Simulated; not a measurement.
Working through vertical energies of changing the electron count of CH6BFSi2, SMILES FBC1[SiH2][SiH2]1

Computed with an electronic-structure code, Python API.

Run as a notebook:

```python
import dft as az
```

```python
BASIS = "def2-SVPD"
METHOD = "mp2"
```

```python
def single_point(molecule, charge=0, unpaired=0):
    calc = molecule.calculation().basis(gaussian=BASIS).correlation(METHOD)
    if charge:
        calc = calc.charge(charge)
    if unpaired:
        calc = calc.spin("collinear", total=unpaired)
    report = calc.run(threads=1).report
    if report["published_state_doubts"]:
        print("  doubts:", report["published_state_doubts"])
    return report["free_energy_ev"]
```

```python
mol = (
    az.Crystal.molecule()
    .atom("F", (-1.6091, 1.7148, 1.4252))
    .atom("B", (-0.8344, 1.4323, 0.2735))
    .atom("C", (0.3114, 0.3797, 0.4163))
    .atom("Si", (-0.197, -1.3493, 0.5322))
    .atom("Si", (0.8855, -0.382, -1.1866))
    .atom("H", (-0.9155, 2.1055, -0.7074))
    .atom("H", (1.1858, 0.6232, 1.1465))
    .atom("H", (0.6014, -2.2387, 1.3439))
    .atom("H", (-1.6939, -1.5269, 0.2712))
    .atom("H", (0.0405, -0.0521, -2.3056))
    .atom("H", (2.2907, -0.7634, -1.1885))
)
```

```python
# total-energy differences at one geometry
parent = single_point(mol, 0, 0)
cation = single_point(mol, 1, 1)
print(f"E(N)   = {parent:.5f} eV")
print(f"E(N-1) = {cation:.5f} eV  (1 unpaired)")
print(f"vertical ionisation energy {cation - parent:.3f} eV")
anion = single_point(mol, -1, 1)
print(f"E(N+1) = {anion:.5f} eV  (1 unpaired)")
print(f"vertical electron affinity {parent - anion:.3f} eV" + ("" if anion < parent else " (unbound in this basis)"))
print(f"fundamental gap IP - EA = {cation + anion - 2 * parent:.3f} eV")
```

    E(N)   = -20235.96471 eV
    E(N-1) = -20227.76277 eV  (1 unpaired)
    vertical ionisation energy 8.202 eV
    E(N+1) = -20235.50217 eV  (1 unpaired)
    vertical electron affinity -0.463 eV (unbound in this basis)
    fundamental gap IP - EA = 8.664 eV

At this unrelaxed geometry removing an electron costs 8.20 eV and an added one is unbound in this basis (by 0.46 eV).

Reading the output:
- Total energies depend on the basis set; only differences at equal settings carry meaning.
- The geometry is a force-field or estimated start, not a minimum of this method, and the basis set is short of its limit. All parts are taken at fixed geometry, without zero-point energy. At an unrelaxed start these energies can be a whole eV from those at the minimum, and a small affinity can change sign.
- A negative electron affinity means that the anion is unbound here; its size hangs on the basis and tends to about zero as the basis grows, and so does its part in any gap built on it.
- Finished in 45 s on 1 thread of Arm Neoverse V1, with other jobs on the host, peak memory 0.6 GiB.
